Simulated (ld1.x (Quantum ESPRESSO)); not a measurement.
# Hafnium: generating and testing a TM potential

Do these settings give a usable potential? It is generated, then checked for transferability, scattering, ghosts and hardness.

Program: ld1.x (Quantum ESPRESSO) 7.5. Reference atom: LDA (PW92), scalar-relativistic, spherical and spin-unpolarised. All values are calculated.

## Step 1: The design

Typed settings, in words:

| Item | Value |
| --- | --- |
| element | hafnium (Hf, Z = 72) |
| type | norm-conserving Troullier–Martins (Kleinman–Bylander form) |
| frozen core | [Xe] |
| valence charge | 18 |
| reference configuration | 4f14 5d1 6s0 6p0 (charge +3) |
| partial waves | 6s (bound, empty): rc 2.20 bohr; 6p (bound, empty): rc 2.70 bohr; 5d (bound): rc 1.90 bohr; 4f (bound): rc 0.90 bohr |
| local potential | all-electron potential smoothed inside 1.00 bohr (lloc = -1) |
| core correction | not asked for |

An earlier all-electron run gives the scale for the radii.

All-electron outer shells of the reference configuration (LDA (PW92), scalar-relativistic, ld1.x):

```
shell  level (eV)  outermost node (bohr)  outermost maximum (bohr)
   5s      -94.58                   0.55                      1.01
   5p      -62.80                   0.60                      1.16
   4f      -44.52                      –                      0.45
   5d      -27.43                   0.66                      1.59
   6s      -26.11                   1.34                      2.52
   6p      -19.24                   1.58                      3.04
```

## Step 2: Generation

Input file Hf.in:

```
 &input
   title='Hf', zed=72., rel=1, dft='PW', iswitch=3,
   config='[Xe] 4f14 5d1 6s0 6p0',
   nld=4, rlderiv=2.95, eminld=-5.0, emaxld=5.0, deld=0.02
 /
 &inputp
   pseudotype=2, tm=.true., lloc=-1, rcloc=1.00,
   nlcc=.false.,
   file_pseudopw='Hf.UPF', file_wfcaegen='ae.wfc', file_wfcncgen='nc.wfc', file_beta='beta', file_chi='chi'
 /
4
6S  1  0   0.00   0.00  2.20  2.20  0.0
6P  2  1   0.00   0.00  2.70  2.70  0.0
5D  3  2   1.00   0.00  1.90  1.90  0.0
4F  4  3  14.00   0.00  0.90  0.90  0.0
 &test
   configts(1)='4f14 5d1 6s0 6p0'
 /
```

The run is started by

```bash
ld1.x < Hf.in > Hf.out
```

The output, Hf.out (without the banner and most projector matrices):

```text
     Program LD1 v.7.5
     --------------------------- All-electron run ----------------------------

     Hf
     scalar relativistic calculation

     atomic number is 72.00
     dft =PW   lsd =0 sic =0 latt =0  beta=0.20 tr2=1.0E-14
     Exchange-correlation= PW
                           (   1   4   0   0   0   0   0)
     mesh =1271 r(mesh) =  99.31870 a.u. xmin = -7.00 dx = 0.01250
     1 Ry =  13.60569312 eV, c = 137.03599908

     n l     nl                  e(Ry)          e(Ha)          e(eV)
     1 0     1S 1( 2.00)     -4796.5096     -2398.2548    -65259.8380
     2 0     2S 1( 2.00)      -822.0585      -411.0293    -11184.6760
     2 1     2P 1( 6.00)      -722.3364      -361.1682     -9827.8876
     3 0     3S 1( 2.00)      -188.8246       -94.4123     -2569.0899
     3 1     3P 1( 6.00)      -159.0382       -79.5191     -2163.8247
     4 0     4S 1( 2.00)       -39.6063       -19.8031      -538.8707
     4 1     4P 1( 6.00)       -29.8304       -14.9152      -405.8637
     3 2     3D 1(10.00)      -123.7247       -61.8624     -1683.3609
     5 0     5S 1( 2.00)        -6.9517        -3.4759       -94.5828
     5 1     5P 1( 6.00)        -4.6159        -2.3079       -62.8020
     4 2     4D 1(10.00)       -17.1976        -8.5988      -233.9855
     4 3     4F 1(14.00)        -3.2719        -1.6359       -44.5159
     5 2     5D 1( 1.00)        -2.0158        -1.0079       -27.4257
     6 0     6S 1( 0.00)        -1.9194        -0.9597       -26.1149
     6 1     6P 1( 0.00)        -1.4143        -0.7072       -19.2426

     final scf error:  3.5E-15 reached in  27 iterations

     Etot =  -30135.107137 Ry,  -15067.553569 Ha, -410009.019935 eV

     Ekin =   33015.133287 Ry,   16507.566644 Ha,  449193.771920 eV
     Encl =  -74224.789374 Ry,  -37112.394687 Ha,-1009879.706342 eV
     Eh   =   11670.216219 Ry,    5835.108110 Ha,  158781.380561 eV
     Exc  =    -595.667270 Ry,    -297.833635 Ha,   -8104.466073 eV

     normalization and overlap integrals

     s(1S/1S) =  1.000000  <r> =   0.0190  <r2> =    0.0005  r(max) =   0.0120
     s(2S/2S) =  1.000000  <r> =   0.0804  <r2> =    0.0076  r(max) =   0.0679
     s(2P/2P) =  1.000000  <r> =   0.0717  <r2> =    0.0063  r(max) =   0.0556
     s(3S/3S) =  1.000000  <r> =   0.2088  <r2> =    0.0499  r(max) =   0.1917
     s(3P/3P) =  1.000000  <r> =   0.2087  <r2> =    0.0505  r(max) =   0.1893
     s(4S/4S) =  1.000000  <r> =   0.4685  <r2> =    0.2479  r(max) =   0.4375
     s(4P/4P) =  1.000000  <r> =   0.4980  <r2> =    0.2823  r(max) =   0.4599
     s(3D/3D) =  1.000000  <r> =   0.1890  <r2> =    0.0419  r(max) =   0.1550
     s(5S/5S) =  1.000000  <r> =   1.1296  <r2> =    1.4345  r(max) =   1.0109
     s(5P/5P) =  1.000000  <r> =   1.3229  <r2> =    1.9819  r(max) =   1.1599
     s(4D/4D) =  1.000000  <r> =   0.5355  <r2> =    0.3328  r(max) =   0.4716
     s(4F/4F) =  1.000000  <r> =   0.6732  <r2> =    0.5833  r(max) =   0.4542
     s(5D/5D) =  1.000000  <r> =   1.9289  <r2> =    4.3010  r(max) =   1.5854
     s(6S/6S) =  1.000000  <r> =   2.7484  <r2> =    8.4194  r(max) =   2.5177
     s(6P/6P) =  1.000000  <r> =   3.3123  <r2> =   12.2572  r(max) =   3.0369

     ------------------------ End of All-electron run ------------------------

     --------------------- Generating NC pseudopotential ---------------------

      Generating local potential from pseudized AE potential:
      Matching radius rcloc =   1.0000

      Local pseudo, rcloc= 0.998 Estimated cut-off energy=    24.27 Ry

      Wfc   6S  rcut= 2.222  Using Troullier-Martins method

      Wfc   6P  rcut= 2.714  Using Troullier-Martins method

      Wfc   5D  rcut= 1.912  Using Troullier-Martins method

      Wfc   4F  rcut= 0.903  Using Troullier-Martins method

     ------------------- End of pseudopotential generation -------------------

     [... the all-electron block is printed once more ...]


     Computing logarithmic derivative in   2.94351
     Computing logarithmic derivative in   2.94351
     Computing the partial wave expansion
     R is outside the sphere for l=    0 j= 0.00
     R is outside the sphere for l=    1 j= 0.00
     R is outside the sphere for l=    2 j= 0.00
     R is outside the sphere for l=    3 j= 0.00

     ---------------------- Testing the pseudopotential ----------------------

     Hf
     scalar relativistic calculation

     atomic number is 72.00   valence charge is 18.00
     dft =PW   lsd =0 sic =0 latt =0  beta=0.20 tr2=1.0E-14
     mesh =1271 r(mesh) =  99.31870 xmin = -7.00 dx = 0.01250

     n l     nl             e AE (Ry)        e PS (Ry)    De AE-PS (Ry)
     4 3     4F   1(14.00)       -3.27186       -3.27181       -0.00005
     3 2     5D   1( 1.00)       -2.01575       -2.01575        0.00000
     1 0     6S   1( 0.00)       -1.91941       -1.91941        0.00000
     2 1     6P   1( 0.00)       -1.41430       -1.41430       -0.00000

     eps = 3.5E-15  iter =  7

     Etot =  -30135.107137 Ry,  -15067.553569 Ha, -410009.019935 eV
     Etotps =  -316.503697 Ry,    -158.251848 Ha,   -4306.252172 eV

     Ekin =     715.909599 Ry,     357.954800 Ha,    9740.446313 eV
     Encl =    -958.845810 Ry,    -479.422905 Ha,  -13045.761848 eV
     Ehrt =     279.694725 Ry,     139.847363 Ha,    3805.440600 eV
     Ecxc =     -34.602453 Ry,     -17.301227 Ha,    -470.790360 eV
     Epseu=    -318.659758 Ry,    -159.329879 Ha,   -4335.586877 eV

     ---------------------- End of pseudopotential test ----------------------
```

It took 6.6 s on 1 thread of Intel Xeon Platinum 8375C at 2.90GHz, shared host. (Generation and the later configuration tests together.)

All-electron and pseudo partial waves u(r) = r·R(r), from the program's wave files:

```tsv
r (bohr)	6p AE	6p PS
0.135	-0.1317	0.0040
0.270	0.0752	0.0156
0.405	0.2026	0.0338
0.540	0.0645	0.0573
0.675	-0.1337	0.0843
0.810	-0.2785	0.1128
0.945	-0.3430	0.1415
1.080	-0.3367	0.1693
1.215	-0.2789	0.1962
1.350	-0.1883	0.2227
1.485	-0.0801	0.2503
1.620	0.0343	0.2806
1.755	0.1469	0.3152
1.890	0.2521	0.3554
2.025	0.3465	0.4015
2.160	0.4283	0.4521
2.295	0.4965	0.5040
2.430	0.5511	0.5525
2.565	0.5927	0.5928
2.700	0.6221	0.6221
2.835	0.6406	0.6406
2.970	0.6492	0.6492
3.105	0.6493	0.6493
3.240	0.6421	0.6421
3.375	0.6289	0.6289
3.510	0.6108	0.6108
```

(Part 1 of 2 ends here.)
